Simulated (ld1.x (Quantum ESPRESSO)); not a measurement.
# Ce: generating and testing a PAW potential

Task: generate the file, and judge it by its errors in other configurations, its logarithmic derivatives, its ghosts and its cutoff.

The numbers are computed with ld1.x (Quantum ESPRESSO) 7.5 (PBE, scalar-relativistic, spin-unpolarised reference atom).

### 1 The design

Typed settings, in words:

```
element                 : cerium (Ce, Z = 58)
type                    : PAW
frozen core             : [Kr] 4d10
valence charge          : 12
reference configuration : 4f1 5s2 5p6 5d1 6s2 6p0
partial waves           : 5s (bound): rcut 2.25, rcutus 2.85 bohr; 6s (bound): rcut 2.25, rcutus 2.85 bohr; 5p (bound): rcut 2.45, rcutus 3.05 bohr; 6p (bound, empty): rcut 2.45, rcutus 3.05 bohr; 5d (bound): rcut 2.40, rcutus 2.95 bohr; 5d channel at 2 Ry: rcut 2.40, rcutus 2.95 bohr; 4f (bound): rcut 1.45, rcutus 1.80 bohr; 4f channel at 1.45 Ry: rcut 1.45, rcutus 1.80 bohr
local potential         : all-electron potential smoothed inside 2.85 bohr (lloc = -1)
core correction         : not asked for
augmentation charge     : BESSEL, radius 1.30 bohr
```

### 2 Generating the potential

The input, Ce.in:

```
 &input
   title='Ce', zed=58., rel=1, dft='PBE', iswitch=3,
   config='[Xe] 4f1 5d1 6s2 6p0',
   nld=4, rlderiv=3.30, eminld=-5.0, emaxld=5.0, deld=0.02
 /
 &inputp
   pseudotype=3, lpaw=.true., tm=.true., lloc=-1, rcloc=2.85,
   nlcc=.false.,
   which_augfun='BESSEL', rmatch_augfun=1.30,
   file_pseudopw='Ce.UPF', file_wfcaegen='ae.wfc', file_wfcncgen='nc.wfc', file_beta='beta', file_chi='chi', file_wfcusgen='us.wfc'
 /
8
5S  1  0   2.00   0.00  2.25  2.85  0.0
6S  2  0   2.00   0.00  2.25  2.85  0.0
5P  2  1   6.00   0.00  2.45  3.05  0.0
6P  3  1   0.00   0.00  2.45  3.05  0.0
5D  3  2   1.00   0.00  2.40  2.95  0.0
5D  3  2   0.00   2.00  2.40  2.95  0.0
4F  4  3   1.00   0.00  1.45  1.80  0.0
4F  4  3   0.00   1.45  1.45  1.80  0.0
 &test
   configts(1)='4f1 5s2 5p6 5d1 6s2 6p0'
 /
```

On the command line:

```sh
$ ld1.x < Ce.in > Ce.out
```

What the program wrote to Ce.out (without the banner and most projector matrices):

```text
     Program LD1 v.7.5
     --------------------------- All-electron run ----------------------------

     Ce
     scalar relativistic calculation

     atomic number is 58.00
     dft =PBE   lsd =0 sic =0 latt =0  beta=0.20 tr2=1.0E-14
     Exchange-correlation= PBE
                           (   1   4   3   4   0   0   0)
     mesh =1255 r(mesh) = 100.94310 a.u. xmin = -7.00 dx = 0.01250
     1 Ry =  13.60569312 eV, c = 137.03599908

     n l     nl                  e(Ry)          e(Ha)          e(eV)
     1 0     1S 1( 2.00)     -2959.8822     -1479.9411    -40271.2494
     2 0     2S 1( 2.00)      -473.9186      -236.9593     -6447.9906
     2 1     2P 1( 6.00)      -424.4245      -212.2122     -5774.5890
     3 0     3S 1( 2.00)      -102.0511       -51.0255     -1388.4756
     3 1     3P 1( 6.00)       -86.3125       -43.1563     -1174.3417
     4 0     4S 1( 2.00)       -20.6496       -10.3248      -280.9523
     4 1     4P 1( 6.00)       -15.5126        -7.7563      -211.0600
     3 2     3D 1(10.00)       -63.9638       -31.9819      -870.2723
     5 0     5S 1( 2.00)        -2.9833        -1.4916       -40.5896
     5 1     5P 1( 6.00)        -1.7070        -0.8535       -23.2249
     4 2     4D 1(10.00)        -8.1205        -4.0602      -110.4850
     4 3     4F 1( 1.00)        -0.3955        -0.1978        -5.3816
     5 2     5D 1( 1.00)        -0.2248        -0.1124        -3.0589
     6 0     6S 1( 2.00)        -0.2752        -0.1376        -3.7445
     6 1     6P 1( 0.00)        -0.0991        -0.0495        -1.3482

     final scf error:  9.3E-15 reached in  34 iterations

     Etot =  -17720.920199 Ry,   -8860.460100 Ha, -241105.402090 eV

     Ekin =   18783.408991 Ry,    9391.704496 Ha,  255561.298541 eV
     Encl =  -42926.196824 Ry,  -21463.098412 Ha, -584040.660919 eV
     Eh   =    6840.264268 Ry,    3420.132134 Ha,   93066.536514 eV
     Exc  =    -418.396635 Ry,    -209.198318 Ha,   -5692.576226 eV

     normalization and overlap integrals

     s(1S/1S) =  1.000000  <r> =   0.0246  <r2> =    0.0008  r(max) =   0.0158
     s(2S/2S) =  1.000000  <r> =   0.1052  <r2> =    0.0131  r(max) =   0.0887
     s(2P/2P) =  1.000000  <r> =   0.0924  <r2> =    0.0104  r(max) =   0.0717
     s(3S/3S) =  1.000000  <r> =   0.2786  <r2> =    0.0887  r(max) =   0.2534
     s(3P/3P) =  1.000000  <r> =   0.2767  <r2> =    0.0887  r(max) =   0.2502
     s(4S/4S) =  1.000000  <r> =   0.6373  <r2> =    0.4581  r(max) =   0.5928
     s(4P/4P) =  1.000000  <r> =   0.6748  <r2> =    0.5175  r(max) =   0.6154
     s(3D/3D) =  1.000000  <r> =   0.2536  <r2> =    0.0758  r(max) =   0.2049
     s(5S/5S) =  1.000000  <r> =   1.5175  <r2> =    2.5863  r(max) =   1.3697
     s(5P/5P) =  1.000000  <r> =   1.7596  <r2> =    3.5093  r(max) =   1.5520
     s(4D/4D) =  1.000000  <r> =   0.7442  <r2> =    0.6422  r(max) =   0.6551
     s(4F/4F) =  1.000000  <r> =   1.1051  <r2> =    1.6272  r(max) =   0.7061
     s(5D/5D) =  1.000000  <r> =   2.9518  <r2> =   10.5529  r(max) =   2.1480
     s(6S/6S) =  1.000000  <r> =   4.3478  <r2> =   21.4049  r(max) =   3.7231
     s(6P/6P) =  1.000000  <r> =   5.9220  <r2> =   40.2248  r(max) =   4.9016

     ------------------------ End of All-electron run ------------------------

     --------------------- Generating PAW atomic setup --------------------

      Generating local potential from pseudized AE potential:
      Matching radius rcloc =   2.8500

      Local pseudo, rcloc= 2.828 Estimated cut-off energy=     3.12 Ry

      Computing core charge for PAW:

       r > 1.09 : true rho core
       r < 1.09 : rho core = a sin(br)/r    a=  16.30  b=   2.48

      Integrated core pseudo-charge :   9.12
      Wfc-us  5S rcutus= 2.828  Estimated cut-off energy=     7.20 Ry
      Wfc-us  6S rcutus= 2.828  Estimated cut-off energy=    14.65 Ry
      Wfc-us  5P rcutus= 3.048  Estimated cut-off energy=     9.38 Ry
      Wfc-us  6P rcutus= 3.048  Estimated cut-off energy=    17.52 Ry
      Wfc-us  5D rcutus= 2.973  Estimated cut-off energy=    12.94 Ry
      Wfc-us  5D rcutus= 2.973  Estimated cut-off energy=    24.42 Ry
      Wfc-us  4F rcutus= 1.803  Estimated cut-off energy=    49.03 Ry
      Wfc-us  4F rcutus= 1.803  Estimated cut-off energy=    41.41 Ry

     Required augmentation: BESSEL   radius:    1.300000
     Suggested rho cutoff for augmentation:  91.08 Ry

     Estimated PAW energy = -481.606156 Ryd

     The PAW screened D coefficients
     0.91126     1.84022     0.00000     0.00000     0.00000     0.00000
     0.00000     0.00000
     1.84022     1.21209     0.00000     0.00000     0.00000     0.00000
     0.00000     0.00000
     0.00000     0.00000    -0.64043     0.37990     0.00000     0.00000
     0.00000     0.00000
     0.00000     0.00000     0.37990     0.11370     0.00000     0.00000
     0.00000     0.00000
     0.00000     0.00000     0.00000     0.00000    -0.07430     0.03969
     0.00000     0.00000
     0.00000     0.00000     0.00000     0.00000     0.03969    -0.83179
     0.00000     0.00000
     0.00000     0.00000     0.00000     0.00000     0.00000     0.00000
    -2.20348    -0.19181
     0.00000     0.00000     0.00000     0.00000     0.00000     0.00000
    -0.19181     0.26306

     The PAW descreened D coefficients (US)
     0.74507    -1.14142     0.00000     0.00000     0.00000     0.00000
     0.00000     0.00000
    -1.14142    -1.54816     0.00000     0.00000     0.00000     0.00000
     0.00000     0.00000
     0.00000     0.00000     2.26468    -1.27495     0.00000     0.00000
     0.00000     0.00000
     0.00000     0.00000    -1.27495    -1.78226     0.00000     0.00000
     0.00000     0.00000
     0.00000     0.00000     0.00000     0.00000     0.42697    -1.07445
     0.00000     0.00000
     0.00000     0.00000     0.00000     0.00000    -1.07445    -4.14728
     0.00000     0.00000
     0.00000     0.00000     0.00000     0.00000     0.00000     0.00000
     3.61414     3.35443
     0.00000     0.00000     0.00000     0.00000     0.00000     0.00000
     3.35443     2.34748

     ------------------- End of pseudopotential generation -------------------

     [... the all-electron block is printed once more ...]


     Computing logarithmic derivative in   3.30629
     Computing logarithmic derivative in   3.30629
     Computing the partial wave expansion
     R is outside the sphere for l=    0 j= 0.00
     R is outside the sphere for l=    0 j= 0.00
     R is outside the sphere for l=    1 j= 0.00
     R is outside the sphere for l=    1 j= 0.00
     R is outside the sphere for l=    2 j= 0.00
     R is outside the sphere for l=    2 j= 0.00
     R is outside the sphere for l=    3 j= 0.00
     R is outside the sphere for l=    3 j= 0.00

     ---------------------- Testing the pseudopotential ----------------------

     Ce
     scalar relativistic calculation

     atomic number is 58.00   valence charge is 12.00
     dft = SLA  PW   PBX  PBC   lsd =0 sic =0 latt =0  beta=0.20 tr2=1.0E-14
     mesh =1255 r(mesh) = 100.94310 xmin = -7.00 dx = 0.01250

     n l     nl             e AE (Ry)        e PS (Ry)    De AE-PS (Ry)
     4 3     4F   1( 1.00)       -0.39554       -0.39546       -0.00009
     1 0     5S   1( 2.00)       -2.98328       -2.98324       -0.00005
     2 1     5P   1( 6.00)       -1.70700       -1.70696       -0.00004
     3 2     5D   1( 1.00)       -0.22482       -0.22480       -0.00002
     2 0     6S   1( 2.00)       -0.27522       -0.27522       -0.00000
     3 1     6P   1( 0.00)       -0.09909       -0.09909       -0.00000

     eps = 5.7E-15  iter = 15

     Etot =  -17720.920199 Ry,   -8860.460100 Ha, -241105.402090 eV
     Etotps =  -481.606145 Ry,    -240.803073 Ha,   -6552.585421 eV

     Ekin =     138.419203 Ry,      69.209601 Ha,    1883.289193 eV
     Encl =    -264.567443 Ry,    -132.283722 Ha,   -3599.623441 eV
     Ehrt =      62.938930 Ry,      31.469465 Ha,     856.327773 eV
     Ecxc =    -418.396835 Ry,    -209.198418 Ha,   -5692.578947 eV

     ---------------------- End of pseudopotential test ----------------------
```

It took 1.6 s on 1 thread of Neoverse-V1, shared host. This counts the later configuration tests of the new file too.

Partial waves on a coarse radial grid (AE all-electron, PS pseudo):

```
r (bohr)    5d AE   5d PS
   0.152   0.1768  0.0010
   0.305  -0.0139  0.0076
   0.458  -0.2351  0.0247
   0.610  -0.2675  0.0554
   0.762  -0.1647  0.1009
   0.915  -0.0068  0.1606
   1.068   0.1547  0.2312
   1.220   0.2958  0.3076
   1.372   0.4096  0.3844
   1.525   0.4957  0.4567
   1.678   0.5559  0.5188
   1.830   0.5940  0.5667
   1.982   0.6146  0.5989
   2.135   0.6218  0.6157
   2.288   0.6189  0.6185
   2.440   0.6085  0.6102
   2.592   0.5931  0.5946
   2.745   0.5741  0.5746
   2.898   0.5528  0.5529
   3.050   0.5305  0.5305
   3.202   0.5075  0.5075
   3.355   0.4842  0.4842
   3.508   0.4611  0.4611
   3.660   0.4384  0.4384
   3.812   0.4161  0.4161
   3.965   0.3943  0.3943
```

### 3 Configuration tests

The input, Ce.test.in:

```
 &input
   title='Ce', zed=58., rel=1, dft='PBE', iswitch=2,
   config='[Xe] 4f1 5d1 6s2 6p0'
 /
 &test
   file_pseudo='Ce.UPF', nconf=8,
   configts(1)='4f1 5s2 5p6 5d1 6s2 6p0',
   configts(2)='4f1 5s2 5p6 5d1 6s1 6p0',
   configts(3)='4f1 5s2 5p6 5d1 6s0 6p0',
   configts(4)='4f1 5s2 5p6 5d0 6s0 6p0',
   configts(5)='4f1 5s2 5p5 5d1 6s2 6p0',
   configts(6)='4f1 5s2 5p6 5d1 6s0 6p1',
   configts(7)='4f2 5s2 5p6 5d0 6s2 6p0',
   configts(8)='4f1 5s2 5p6 5d0 6s2 6p0'
 /
```

On the command line:

```sh
$ ld1.x < Ce.test.in > Ce.test.out
```

Ce.test.out, the pseudopotential blocks:

```text
     ---------------------- Testing the pseudopotential ----------------------

     Ce
     scalar relativistic calculation

     atomic number is 58.00   valence charge is 12.00
     dft =SLA  PW   PBX  PBC   lsd =0 sic =0 latt =0  beta=0.20 tr2=1.0E-14
     mesh =1255 r(mesh) = 100.94310 xmin = -7.00 dx = 0.01250

     n l     nl             e AE (Ry)        e PS (Ry)    De AE-PS (Ry)
     4 3     4F   1( 1.00)       -0.39554       -0.39546       -0.00009
     1 0     5S   1( 2.00)       -2.98328       -2.98324       -0.00005
     2 1     5P   1( 6.00)       -1.70700       -1.70696       -0.00004
     3 2     5D   1( 1.00)       -0.22482       -0.22480       -0.00002
     2 0     6S   1( 2.00)       -0.27522       -0.27522       -0.00000
     3 1     6P   1( 0.00)       -0.09909       -0.09909       -0.00000

     eps = 6.2E-15  iter = 15

     Etot =  -17720.920199 Ry,   -8860.460100 Ha, -241105.402089 eV
     Etotps =  -481.606145 Ry,    -240.803073 Ha,   -6552.585421 eV

     Ekin =     138.419202 Ry,      69.209601 Ha,    1883.289181 eV
     Encl =    -264.567442 Ry,    -132.283721 Ha,   -3599.623428 eV
     Ehrt =      62.938930 Ry,      31.469465 Ha,     856.327773 eV
     Ecxc =    -418.396835 Ry,    -209.198418 Ha,   -5692.578947 eV

     ---------------------- End of pseudopotential test ----------------------
```

7 tests gave no usable energy difference (4f1 5s2 5p6 5d1 6s1 6p0; 4f1 5s2 5p6 5d1 6s0 6p0; 4f1 5s2 5p6 5d0 6s0 6p0; 4f1 5s2 5p5 5d1 6s2 6p0; others); the test run stopped with "negative norm?".

### 4 Scattering by logarithmic derivatives

Taken from the files of the generation run. The phase is arctan(r·u′/u) with u = r·R, unwrapped, with energies in Ry. A pole is an energy at which the radial function vanishes at the test radius. The pseudo phase is shifted by a multiple of π to meet the all-electron one at the reference energy. Levels narrower than the energy grid can be missing from the poles. Left out: p, d, where the overlap operator is not positive , so their phases aren't trusted. The last column is the largest difference on the grid between −1 and +1 Ry.

```tsv
channel	radius (bohr)	reference (Ry)	poles AE	poles PS	window around the reference with phases within 0.05 rad (Ry)	largest difference near zero (rad)
s	3.31	-0.28	-2.95, 1.87	-2.95, 1.90	below 3.9	0.002
f	3.31	-0.40	-0.36, 2.64	-0.36, 2.68	below 3.7	0.005
```

Phases (rad) along the scan:

```
E (Ry)    f AE    f PS    s AE    s PS
 -5.00   1.441   1.441   1.421   1.421
 -4.48   1.434   1.434   1.409   1.409
 -3.96   1.426   1.427   1.392   1.392
 -3.44   1.417   1.417   1.360   1.360
 -2.92   1.405   1.406  -1.626  -1.626
 -2.40   1.391   1.391  -1.771  -1.771
 -1.88   1.371   1.372  -1.821  -1.820
 -1.36   1.343   1.344  -1.890  -1.890
 -0.84   1.291   1.292  -2.031  -2.031
 -0.32  -1.715  -1.714  -2.491  -2.491
  0.20  -1.949  -1.947  -3.918  -3.917
  0.72  -2.257  -2.253  -4.460  -4.458
  1.24  -3.601  -3.599  -4.619  -4.617
  1.76  -4.437  -4.436  -4.699  -4.696
  2.28  -4.639  -4.635  -4.756  -4.751
  2.80  -4.740  -4.730  -4.809  -4.799
  3.32  -4.824  -4.801  -4.872  -4.853
  3.84  -4.943  -4.879  -4.978  -4.931
  4.36  -5.281  -5.001  -5.256  -5.084
  4.88  -6.977  -5.315  -6.559  -5.589
```

### 5 Plane-wave convergence, by spherical Bessel functions

This step uses the generator's waves and projectors in a separate script. Basis: spherical Bessel functions vanishing at 20 bohr, q² up to the cutoff; potential fixed at the reference.

No cutoffs are read. The overlap operator is not positive in p, d (lowest eigenvalue -163934.492), so the test is not defined there. The ghost test is not conclusive.

### 6 Outcome

| quantity | value |
| --- | --- |
| cutoffs | not determined |
| bound ghosts | not determined |
| configuration tests | no usable energy difference |
| largest phase difference near zero energy, channels read | 0.005 rad |
| lowest eigenvalue of the overlap (Bessel basis) | -163934.492 (d) |

What this shows: The overlap operator is not positive definite in p, d, so a plane-wave run would break down once the basis is large enough. The test run broke off, so later configurations gave nothing; no test gave an energy difference. No cutoffs are read. Ghosts could not be judged. Near zero energy the phases of the channels with partial waves that could be evaluated agree within 0.005 rad. All of this concerns the isolated atom, not yet a solid.
